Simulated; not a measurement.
# Ni: one candidate structure, part 2 of 3

Aim: relax Ni from this start, grey arsenic (A7) type (R-3m, No. 166), and see where it ends.

DFT r2SCAN, scalar-relativistic, plane waves, PAW. The steps go on from the part before.

**3. Rough relaxation on the coarse mesh**

input.yaml reads:

```yaml
crystal:
  lattice:
    - [1.5108356717, 0.8722813818, 2.8016636145]
    - [-1.5108356717, 0.8722813818, 2.8016636145]
    - [0.0, -1.7445627635, 2.8016636145]
  atoms:
    - { symbol: Ni, position: [0.22754, 0.22754, 0.22754], spin: 0.92 }
    - { symbol: Ni, position: [0.77246, 0.77246, 0.77246], spin: 0.92 }
basis:
  ecutwfc: 500
kpoints:
  mp_grid: { grid: [6, 6, 6] }
hamiltonian:
  xc: r2scan
scf:
  occupations: { method: gaussian, width: 0.1 }
  lower_state_search: "off"
output:
  forces: true
  stress: true
  eigenvalues: true
  populations: true
magnetization:
  spin_polarized: true
relax:
  adjacent_minimum: "off"
  f_tol: 0.04
  max_steps: 70
  cell: { stress_tol: 0.4 }
```

What it wrote:

```text
Warning: RAYON_NUM_THREADS=1 ignored (pool sized by the plan → 1); use --threads N
Engine: dft, x86_64-unknown-linux-gnu
Pseudopotentials: kind: paw
Pseudopotential: Ni, paw, valence charge 18, recommended cutoff 500 eV (meta_gga), Ni.paw
Functional definition: r2SCAN
  parameter k0 = 0.174
  parameter k1 = 0.065
  parameter a1 = 4.9479
  exchange = r2scan_x(k0 = k0, k1 = k1, a1 = a1)
  correlation = r2scan_c
Crystal: 2 atoms, lattice volume = 22.153 Å³
Basis set: ecut = 500 eV, 563 PW (Γ), exchange–correlation on 100×100×100 points (64 copies of the dense FFT grid, shifted against one another)
Bands: 23, of which v1, the nominal top of the filled ones, is band 18 counted from 1 (17 counted from 0)
Symmetry: 12 space group operations
Space group: R-3m (ITA 166), of the structure as read, at distance tolerance 2.8e-5 Å
Magnetic group: BNS 166.97 (UNI 1327), of the structure as read, at distance tolerance 2.8e-5 Å
k-points: 32 of 216
Non-local potential: Ni, projectors of the file, l = 0: 3, l = 1: 2, l = 2: 3, l = 3: 1
PAW form: soft (Blöchl's): semilocal exchange-correlation on the pseudo side does not see the compensation charge
PAW frozen core: Ni, regenerated for the run's functional (the file was generated under x = pbe(κ = 0.804, μ = 0.2195149727645171), c = pbe(β = 0.06672455060314922))
PAW one-centre angular grid: Ni, 590 points (default); XC on 160 Gauss nodes
Initial density: superposition of atomic densities (chi_scale 0.1, normalization cell)
Starting moments: Σ|m| = 1.84 μB on 2 of 2 sites
Initial wavefunctions: pseudopotential atomic-orbital guess
Functional: x = r2scan, c = r2scan; τ floored in thin density (d = 2e-4 eV/Å³)
SCF iter   1: F=-11687.467615 eV  HF=-11688.156149 eV  |F-HF|=6.89e-1  |Δ(HF+E_count)|=         —  Δρ=5.37e-2 (↑5.37e-2 ↓4.85e-2)  dr2=1.52e0  dr2_τ=2.51e-2  dr2_m=1.89e-2  M=1.551 μB ∫|m|=1.579 μB  β_m=0.30  ethr=3.10e-3  ⟨swp⟩=5.5  Hψ=5854  notcnv=0
preconditioner: auto → Kerker (q_TF=auto, 2.958 Å⁻¹)  [metal: Δε(μ)=0.004 eV  Ē_g=10.562 eV  σ=0.100 eV  W_gap=0.02  n_scr=14 (ndim 8)  ℏωp=35.3 eV  f_vac=0.000  D(μ)=3.50/eV (n_scr^D=58)]
spin=Collinear: Kerker preconditioning applied to the charge; magnetization (m = ρ↑ − ρ↓) channel mixes plain (no charge-response kernel on spin).
SCF iter   2: F=-11688.087892 eV  HF=-11688.179739 eV  |F-HF|=9.18e-2  |Δ(HF+E_count)|=   2.36e-2  Δρ=2.73e-2 (↑2.73e-2 ↓2.12e-2)  dr2=4.30e-1  dr2_τ=3.46e-3  dr2_m=1.43e-2  M=1.564 μB ∫|m|=1.619 μB  β_m=0.30  ethr=3.10e-3  ⟨swp⟩=3.7  Hψ=3216  notcnv=0  defer=28  κ⁻¹=1.0e0(r=1)
SCF iter   3: F=-11688.185152 eV  HF=-11688.195682 eV  |F-HF|=1.05e-2  |Δ(HF+E_count)|=   1.59e-2  Δρ=1.26e-2 (↑1.26e-2 ↓1.20e-2)  dr2=1.05e-1  dr2_τ=8.31e-4  dr2_m=1.12e-2  M=1.564 μB ∫|m|=1.647 μB  β_m=1.00  ethr=1.19e-3  ⟨swp⟩=3.1  Hψ=2363  notcnv=0  defer=28  κ⁻¹=7.5e-3(r=2)
SCF iter   4: F=-11688.210043 eV  HF=-11688.153652 eV  |F-HF|=5.64e-2  |Δ(HF+E_count)|=   4.20e-2  Δρ=1.05e-2 (↑5.10e-3 ↓1.05e-2)  dr2=2.16e-2  dr2_τ=2.72e-4  dr2_m=2.57e-3  M=1.550 μB ∫|m|=1.700 μB  β_m=1.00  ethr=2.92e-4  ⟨swp⟩=2.4  Hψ=3114  notcnv=0  defer=28  κ⁻¹=7.2e-5(r=3)
SCF iter   5: F=-11688.216536 eV  HF=-11688.198050 eV  |F-HF|=1.85e-2  |Δ(HF+E_count)|=   4.44e-2  Δρ=6.13e-3 (↑1.89e-3 ↓6.13e-3)  dr2=6.16e-3  dr2_τ=4.21e-5  dr2_m=1.15e-3  M=1.562 μB ∫|m|=1.735 μB  β_m=1.00  ethr=6.00e-5  ⟨swp⟩=2.2  Hψ=3268  notcnv=0  defer=29  κ⁻¹=6.0e-5(r=4)
SCF iter   6: F=-11688.217559 eV  HF=-11688.205386 eV  |F-HF|=1.22e-2  |Δ(HF+E_count)|=   7.34e-3  Δρ=4.00e-3 (↑1.90e-3 ↓4.00e-3)  dr2=3.98e-3  dr2_τ=3.42e-5  dr2_m=2.68e-4  M=1.568 μB ∫|m|=1.751 μB  β_m=1.00  ethr=1.71e-5  ⟨swp⟩=2.5  Hψ=2641  notcnv=0  defer=29  κ⁻¹=7.9e-6(r=5)
SCF iter   7: F=-11688.218725 eV  HF=-11688.209949 eV  |F-HF|=8.78e-3  |Δ(HF+E_count)|=   4.56e-3  Δρ=7.93e-4 (↑7.83e-4 ↓7.93e-4)  dr2=1.79e-4  dr2_τ=1.73e-6  dr2_m=5.91e-5  M=1.570 μB ∫|m|=1.757 μB  β_m=1.20  ethr=1.11e-5  ⟨swp⟩=2.0  Hψ=2427  notcnv=0  defer=29
Mixer restart at iter 7: flushing history
spin-set hold released at iteration 7 (site moments contracting): the magnetisation degrees of freedom join the quasi-Newton model from the next iteration; the mixer history was flushed
SCF iter   8: F=-11688.219142 eV  HF=-11688.213681 eV  |F-HF|=5.46e-3  |Δ(HF+E_count)|=   3.73e-3  Δρ=8.28e-4 (↑8.28e-4 ↓5.14e-4)  dr2=1.97e-4  dr2_τ=7.19e-7  dr2_m=2.87e-5  M=1.572 μB ∫|m|=1.763 μB  β_m=1.20  ethr=4.96e-7  ⟨swp⟩=2.1  Hψ=2797  notcnv=0  defer=29  κ⁻¹=1.0e0(r=1)
SCF iter   9: F=-11688.219323 eV  HF=-11688.215336 eV  |F-HF|=3.99e-3  |Δ(HF+E_count)|=   1.65e-3  Δρ=6.90e-4 (↑6.90e-4 ↓5.09e-4)  dr2=1.59e-4  dr2_τ=5.03e-7  dr2_m=1.87e-5  M=1.573 μB ∫|m|=1.766 μB  β_m=1.20  ethr=4.96e-7  ⟨swp⟩=2.0  Hψ=2029  notcnv=0  defer=29  κ⁻¹=1.3e-1(r=2)
SCF iter  10: F=-11688.219892 eV  HF=-11688.219663 eV  |F-HF|=2.30e-4  |Δ(HF+E_count)|=   4.33e-3  Δρ=5.21e-4 (↑4.04e-4 ↓5.21e-4)  dr2=4.31e-5  dr2_τ=4.52e-7  dr2_m=1.06e-6  M=1.577 μB ∫|m|=1.780 μB  β_m=1.20  ethr=4.42e-7  ⟨swp⟩=2.0  Hψ=2871  notcnv=0  defer=29  κ⁻¹=5.1e-3(r=3)
SCF iter  11: F=-11688.219951 eV  HF=-11688.219822 eV  |F-HF|=1.28e-4  |Δ(HF+E_count)|=   1.59e-4  Δρ=4.42e-4 (↑3.19e-4 ↓4.42e-4)  dr2=2.90e-5  dr2_τ=2.80e-7  dr2_m=1.12e-6  M=1.577 μB ∫|m|=1.781 μB  β_m=1.20  ethr=1.20e-7  ⟨swp⟩=2.2  Hψ=2504  notcnv=0  defer=29  κ⁻¹=4.2e-3(r=4)
SCF iter  12: F=-11688.220040 eV  HF=-11688.219972 eV  |F-HF|=6.71e-5  |Δ(HF+E_count)|=   1.50e-4  Δρ=2.25e-4 (↑2.25e-4 ↓1.85e-4)  dr2=5.58e-6  dr2_τ=7.25e-8  dr2_m=2.44e-6  M=1.577 μB ∫|m|=1.785 μB  β_m=1.20  ethr=8.06e-8  ⟨swp⟩=2.1  Hψ=2613  notcnv=0  defer=29  κ⁻¹=2.9e-3(r=5)
SCF iter  13: F=-11688.220045 eV  HF=-11688.220017 eV  |F-HF|=2.71e-5  |Δ(HF+E_count)|=   4.50e-5  Δρ=1.40e-4 (↑1.25e-4 ↓1.40e-4)  dr2=2.63e-6  dr2_τ=3.32e-8  dr2_m=2.95e-7  M=1.577 μB ∫|m|=1.783 μB  β_m=1.20  ethr=1.55e-8  ⟨swp⟩=2.0  Hψ=2456  notcnv=0  defer=29  κ⁻¹=2.1e-3(r=6)
SCF iter  14: F=-11688.220050 eV  HF=-11688.220019 eV  |F-HF|=3.18e-5  |Δ(HF+E_count)|=   1.05e-6  Δρ=7.33e-5 (↑4.67e-5 ↓7.33e-5)  dr2=4.06e-7  dr2_τ=3.43e-9  dr2_m=3.50e-7  M=1.576 μB ∫|m|=1.783 μB  β_m=1.20  ethr=7.30e-9  ⟨swp⟩=2.0  Hψ=2606  notcnv=0  defer=29  κ⁻¹=6.2e-4(r=7)
SCF iter  15: F=-11688.220053 eV  HF=-11688.220047 eV  |F-HF|=5.54e-6  |Δ(HF+E_count)|=   2.87e-5  Δρ=4.79e-5 (↑2.44e-5 ↓4.79e-5)  dr2=5.07e-7  dr2_τ=1.63e-9  dr2_m=3.89e-8  M=1.576 μB ∫|m|=1.782 μB  β_m=1.20  ethr=1.13e-9  ⟨swp⟩=2.7  Hψ=3063  notcnv=0  defer=29  κ⁻¹=8.9e-5(r=8)
SCF iter  16: F=-11688.220053 eV  HF=-11688.220049 eV  |F-HF|=3.77e-6  |Δ(HF+E_count)|=   2.09e-6  Δρ=2.97e-5 (↑1.56e-5 ↓2.97e-5)  dr2=1.07e-7  dr2_τ=6.44e-10  dr2_m=5.42e-8  M=1.576 μB ∫|m|=1.781 μB  β_m=1.20  ethr=1.13e-9  ⟨swp⟩=2.0  Hψ=2296  notcnv=0  defer=29  κ⁻¹=6.2e-5(r=8)
SCF iter  17: F=-11688.220053 eV  HF=-11688.220053 eV  |F-HF|=5.28e-7  |Δ(HF+E_count)|=   3.55e-6  Δρ=1.25e-5 (↑1.25e-5 ↓1.02e-5)  dr2=2.43e-8  dr2_τ=2.90e-10  dr2_m=1.85e-9  M=1.576 μB ∫|m|=1.781 μB  β_m=1.20  ethr=2.78e-10  ⟨swp⟩=8.3  Hψ=7785  notcnv=0  κ⁻¹=2.3e-5(r=8)
SCF iter  18: F=-11688.220053 eV  HF=-11688.220053 eV  |F-HF|=8.59e-8  |Δ(HF+E_count)|=   4.74e-7  Δρ=3.90e-6 (↑3.59e-6 ↓3.90e-6)  dr2=2.50e-9  dr2_τ=2.64e-11  dr2_m=1.35e-9  M=1.576 μB ∫|m|=1.781 μB  ethr=6.76e-11  ⟨swp⟩=5.9  Hψ=6849  notcnv=0
SCF 1 converged in 18 iterations: F = -11688.220053 eV  dr2 = 2.50e-9
relax step   1: F+E_penalty+E_count = -11688.22005336 eV  Δ(F+E_penalty+E_count) = +0.000e0 eV  max|allowed force component| = 3.993e0 eV/Å  Δτ_max = 0.0000 Å  P = +37.408 GPa  Ω = 22.153 Å³  (18 SCF iters, dr2 threshold 1.00e-7 eV, accepted)
[... from here on, the SCF cycles and remarks between the steps are left out ...]
relax step   2: F+E_penalty+E_count = -11688.81486077 eV  Δ(F+E_penalty+E_count) = -5.948e-1 eV  max|allowed force component| = 1.804e0 eV/Å  Δτ_max = 0.0528 Å  P = +6.262 GPa  Ω = 24.438 Å³  energy of the carried Pulay correction = -3.569e-3 eV  (15 SCF iters, dr2 threshold 2.00e-7 eV, accepted)
relax step   3: F+E_penalty+E_count = -11689.02299068 eV  Δ(F+E_penalty+E_count) = -2.081e-1 eV  max|allowed force component| = 1.060e0 eV/Å  Δτ_max = 0.0631 Å  P = -1.072 GPa  Ω = 24.820 Å³  energy of the carried Pulay correction = -4.133e-3 eV  (17 SCF iters, dr2 threshold 2.00e-7 eV, accepted)
relax step   4: F+E_penalty+E_count = -11689.23451412 eV  Δ(F+E_penalty+E_count) = -2.115e-1 eV  max|allowed force component| = 2.920e-1 eV/Å  Δτ_max = 0.0863 Å  P = -2.888 GPa  Ω = 24.643 Å³  energy of the carried Pulay correction = -3.872e-3 eV  (14 SCF iters, dr2 threshold 2.00e-7 eV, accepted)
relax step   5: F+E_penalty+E_count = -11689.37079273 eV  Δ(F+E_penalty+E_count) = -1.363e-1 eV  max|allowed force component| = 7.544e-1 eV/Å  Δτ_max = 0.0196 Å  P = -4.640 GPa  Ω = 24.591 Å³  energy of the carried Pulay correction = -3.795e-3 eV  (11 SCF iters, dr2 threshold 2.00e-7 eV, accepted)
relax step   6: F+E_penalty+E_count = -11689.52396558 eV  Δ(F+E_penalty+E_count) = -1.532e-1 eV  max|allowed force component| = 1.354e0 eV/Å  Δτ_max = 0.0195 Å  P = -4.775 GPa  Ω = 24.218 Å³  energy of the carried Pulay correction = -3.241e-3 eV  (11 SCF iters, dr2 threshold 2.00e-7 eV, accepted)
relax step   7: F+E_penalty+E_count = -11689.85386162 eV  Δ(F+E_penalty+E_count) = -3.299e-1 eV  max|allowed force component| = 3.532e-1 eV/Å  Δτ_max = 0.0385 Å  P = -7.268 GPa  Ω = 23.502 Å³  energy of the carried Pulay correction = -2.149e-3 eV  (12 SCF iters, dr2 threshold 2.00e-7 eV, accepted)
relax step   8: F+E_penalty+E_count = -11690.18612892 eV  Δ(F+E_penalty+E_count) = -3.323e-1 eV  max|allowed force component| = 3.276e-2 eV/Å  Δτ_max = 0.0152 Å  P = -7.441 GPa  Ω = 22.225 Å³  energy of the carried Pulay correction = -1.173e-4 eV  (15 SCF iters, dr2 threshold 2.00e-7 eV, accepted)
relax step   9: F+E_penalty+E_count = -11690.42811740 eV  Δ(F+E_penalty+E_count) = -2.420e-1 eV  max|allowed force component| = 6.257e-2 eV/Å  Δτ_max = 0.0006 Å  P = +2.571 GPa  Ω = 20.506 Å³  energy of the carried Pulay correction = +2.810e-3 eV  (10 SCF iters, dr2 threshold 2.00e-7 eV, accepted)
relax step  10: F+E_penalty+E_count = -11690.42408941 eV  Δ(F+E_penalty+E_count) = +4.028e-3 eV  max|allowed force component| = 4.566e-1 eV/Å  Δτ_max = 0.0163 Å  P = -5.122 GPa  Ω = 20.702 Å³  energy of the carried Pulay correction = +2.466e-3 eV  (10 SCF iters, dr2 threshold 2.00e-7 eV, rejected (line search))
relax step  11: F+E_penalty+E_count = -11690.44662009 eV  Δ(F+E_penalty+E_count) = -1.850e-2 eV  max|allowed force component| = 2.322e-2 eV/Å  Δτ_max = 0.0011 Å  P = +2.061 GPa  Ω = 20.310 Å³  energy of the carried Pulay correction = +3.159e-3 eV  (11 SCF iters, accepted)
relax step  12: F+E_penalty+E_count = -11690.44730371 eV  Δ(F+E_penalty+E_count) = -6.836e-4 eV  max|allowed force component| = 3.092e-3 eV/Å  Δτ_max = 0.0007 Å  P = +0.000 GPa  Ω = 20.455 Å³  energy of the carried Pulay correction = +2.902e-3 eV  (7 SCF iters, dr2 threshold 2.00e-7 eV, accepted)
relax step  13: F+E_penalty+E_count = -11690.55855138 eV  Δ(F+E_penalty+E_count) = -1.112e-1 eV  max|allowed force component| = 3.081e-3 eV/Å  Δτ_max = 0.0000 Å  P = +6.374 GPa  Ω = 20.455 Å³  stress off target by 1.88e1 GPa  SCF on the basis re-selected at this cell (its energy is not comparable with the rows above)  (10 SCF iters)
relax step  14: F+E_penalty+E_count = -11690.60062408 eV  Δ(F+E_penalty+E_count) = -4.207e-2 eV  max|allowed force component| = 2.531e-3 eV/Å  Δτ_max = 0.0002 Å  P = +2.495 GPa  Ω = 20.738 Å³  energy of the carried Pulay correction = -3.484e-4 eV  (10 SCF iters, dr2 threshold 2.00e-7 eV, accepted)
relax step  15: F+E_penalty+E_count = -11690.61128361 eV  Δ(F+E_penalty+E_count) = -1.066e-2 eV  max|allowed force component| = 1.027e-4 eV/Å  Δτ_max = 0.0001 Å  P = +0.142 GPa  Ω = 20.943 Å³  energy of the carried Pulay correction = -6.005e-4 eV  (8 SCF iters, dr2 threshold 2.00e-7 eV, accepted)
relax step  16: F+E_penalty+E_count = -11690.61206386 eV  Δ(F+E_penalty+E_count) = -7.802e-4 eV  max|allowed force component| = 1.022e-4 eV/Å  Δτ_max = 0.0000 Å  P = +0.165 GPa  Ω = 20.943 Å³  stress off target by 1.95e-1 GPa  SCF on the basis re-selected at this cell (its energy is not comparable with the rows above)  (7 SCF iters)
basis re-selected at this cell: Δ(F+E_penalty+E_count) = -7.802e-4 eV, ΔP = +0.023 GPa vs the last step (what re-selecting the basis moved, of the pressure what is left beyond the Pulay correction that the steps carried, after the strain that the cell walked since its last selection, with what the two solves' SCF thresholds leave and, on support functions, any second-order correction that the steps lacked; it is no measure of the basis error at this ecutwfc). The dense FFT grid was sized anew with the basis: this SCF ran on 32×32×32 points, the steps before it on 30×30×30, so part of this shift can come from that change (see relax.cell in the input reference). This SCF's stress stands 1.95e-1 GPa from its target on what of the cell is left free (relax.cell.stress_tol is 4.00e-1 GPa) and its largest allowed force component is 1.02e-4 eV/Å (relax.f_tol is 4.00e-2 eV/Å): within both
SCF converged after 7 iterations
Stability not checked: this state was not tested for a lower state beside it, because the mixer in use, unlike msr1, does not test its closes by its own steps (another_mixer; see scf.mixing.algorithm and scf.lower_state_search)
Magnetization: 1.3587 μB (18.6793 up, 17.3207 down)
Absolute magnetization: 1.7260 μB (∫|ρ↑−ρ↓|, with the PAW one-centre terms)
Spin contamination: 0.0384 ħ² per cell (⟨S²⟩ above its minimum at these occupations)
Per-site moments (μB) at R_I (Å): [(0.7511244760649857, 1.012438573395883), (0.7511244760649854, 1.012438573395883)]
Free energy (F): -11690.612064 eV
Harris-Foulkes:  -11690.612064 eV  (|F-HF|=1.05e-9)
Internal energy: -11690.601395 eV  (E = F + TS)
E sigma→0 (E₀):  -11690.606730 eV
Entropy (-TS):   -0.010669 eV (-5.334 meV/atom)
Fermi energy:    18.887172 eV
--- Per-component energies (eV) ---
  E_band       = -592.178565
  E_kinetic    = 564.840695
  E_local      = -6759.623824  (includes V_loc(G=0)·N_el)
  E_nonlocal   = 1280.167938
  E_hartree    = 2829.810504
  E_xc         = -158.019815
  E_vxc        = -234.637285  (∫ρ·V_xc dr)
  E_paw        = -3287.864717  (= ΣΔE_a)
  E_vpaw       = -1119.961282  (= ΣTr[D̂ρ^β])
  E_aug_tail   = 0.000484  (compensation charges beyond the density's cutoff)
  E_vtau       = 17.411862  (kinetic-family band-sum trace: ∫τ·v_τ [+ j·A + Jᵃ·Aᵃ] dr)
  E_ewald      = -6159.312523
  E_core_change = -0.600137  (= ΣΔE_core)
  E_smearing   = -0.010669  (= −TS)
  E_closure    = 0.000000  (closes the sum)
  Σ components = -11690.612064   (vs F -11690.612064, Δ=0.00e0)
--- Forces (eV/Å), atoms counted from 1 ---
  atom   1  Ni     0.00000000     0.00000000     0.00010215
  atom   2  Ni     0.00000000    -0.00000000    -0.00010215
  max |Σ_I F_I| component: 0.00e0 eV/Å
--- Stress (GPa, compression-positive) ---
        0.149810      -0.000000       0.000000
        0.000000       0.149810       0.000000
       -0.000000       0.000000       0.195492
  P = ⅓ Tr σ = 0.1650 GPa (1.650 kbar)
--- Band table (eV; the first three rows and the last of 64) ---
  k-point 0 ↑: bands = ["-88.8004", "-88.7602", "-47.8636", "-47.6106", "-47.5657", "-47.5657", "-47.5294", "-47.5294", "9.2059", "13.4648", "15.9476", "15.9476", "15.9557", "16.0691", "16.0691", "17.3132", "17.3132", "17.9009", "17.9009", "18.3954", "24.8742", "42.0940", "43.5961"]
  k-point 1 ↑: bands = ["-88.7909", "-88.7561", "-47.8403", "-47.6215", "-47.6116", "-47.5813", "-47.5753", "-47.5438", "10.2437", "14.0456", "15.6444", "15.6484", "16.1832", "16.1890", "16.1953", "16.4795", "17.0803", "17.4185", "17.7493", "21.0098", "25.3982", "36.5863", "40.2148"]
  k-point 2 ↑: bands = ["-88.7700", "-88.7500", "-47.7813", "-47.7016", "-47.6855", "-47.6554", "-47.5925", "-47.5743", "12.7918", "14.6680", "14.9410", "15.1089", "15.8116", "16.1386", "16.5687", "17.1943", "17.5804", "17.6613", "17.8254", "23.7837", "26.7351", "30.1004", "33.4055"]
  k-point 31 ↓: bands = ["-87.5043", "-87.5043", "-46.4330", "-46.4330", "-46.3157", "-46.3157", "-46.3157", "-46.3157", "11.3336", "11.3336", "16.6358", "16.6359", "17.2732", "17.2732", "17.2733", "17.2733", "18.3894", "18.3894", "18.3895", "18.3895", "34.2666", "34.2667", "43.5675"]
--- Relaxed structure (14 steps of the walk, 13 accepted, 2 SCFs on fresh bases) ---
  F+E_penalty+E_count = -11690.61206386 eV   max|allowed force component| = 1.022e-4 eV/Å   (the final SCF, on the basis selected at the relaxed cell)
  cell:  # Å, volume = 20.9432 Å³
    - [1.2271982707828883, 0.7085232520094249, 4.014412421978686]
    - [-1.2271982707828883, 0.7085232520094249, 4.014412421978686]
    - [-3.081023078690103e-33, -1.4170465039472067, 4.01441242199133]
  atoms:
    - { symbol: Ni, position: [0.2499995383434522, 0.2499995383434522, 0.2499995383434522] }
    - { symbol: Ni, position: [0.7500004616565473, 0.7500004616565473, 0.7500004616565473] }
--- Löwdin populations: 2 sites ---
  site symbol       q [e]    m [muB]
     0     Ni     17.7744     0.7292
     1     Ni     17.7744     0.7292
  spilling = 0.012531 (of n_electrons = 36.000000)
```

Run time: 2 min. Hardware: 1 thread of an x86-64 CPU, shared host; peak memory 0.53 GiB.

Relaxation path:

| step | energy from step 1 (eV/cell) | largest force component (eV/Å) | pressure (GPa) | volume (Å³) |
| --- | --- | --- | --- | --- |
| 1 | 0.0000 | 3.9929 | 37.41 | 22.15 |
| 2 | -0.5948 | 1.8044 | 6.26 | 24.44 |
| 3 | -0.8029 | 1.0603 | -1.07 | 24.82 |
| 4 | -1.0145 | 0.2920 | -2.89 | 24.64 |
| 5 | -1.1507 | 0.7544 | -4.64 | 24.59 |
| 6 | -1.3039 | 1.3545 | -4.77 | 24.22 |
| 7 | -1.6338 | 0.3532 | -7.27 | 23.50 |
| 8 | -1.9661 | 0.0328 | -7.44 | 22.22 |
| 9 | -2.2081 | 0.0626 | 2.57 | 20.51 |
| 10 | -2.2040 | 0.4566 | -5.12 | 20.70 |
| 11 | -2.2266 | 0.0232 | 2.06 | 20.31 |
| 12 | -2.2273 | 0.0031 | 0.00 | 20.45 |
| 13 | -2.3385 | 0.0031 | 6.37 | 20.45 |
| 14 | -2.3806 | 0.0025 | 2.49 | 20.74 |
| 15 | -2.3912 | 0.0001 | 0.14 | 20.94 |
| 16 | -2.3920 | 0.0001 | 0.17 | 20.94 |

Step 1 is the start. Steps 13, 16 each repeat the geometry before them on a plane-wave basis chosen anew, so the energy can jump there without any move. The walk judges its steps with a correction for the finite basis (Pulay term) that this column leaves out, so accepted steps can climb here and lower ones be refused.

Lengths and angles in the start's conventional setting:

|  | before | after | change |
| --- | --- | --- | --- |
| a (Å) | 3.022 | 2.454 | -18.8 % |
| b (Å) | 3.022 | 2.454 | -18.8 % |
| c (Å) | 8.405 | 12.043 | +43.3 % |
| volume (Å³/atom) | 11.08 | 10.47 | -5.5 % |
| shortest distance (Å) | 2.023 | 2.454 | +21.4 % |
| space group (0.01 Å) | R-3m | Fm-3m | changed |

Forces and stress were held to the start's 12 operations: a distortion of lower symmetry was not tested.

Site by site:

| atom | moment in the atom's sphere (μB) | Löwdin electrons |
| --- | --- | --- |
| Ni1 | 0.75 | 17.77 |
| Ni2 | 0.75 | 17.77 |

The Löwdin counts miss 0.45 of the 36 electrons, which the atomic orbitals do not span, so they are no charges.

(Part 2 of 3 ends here.)
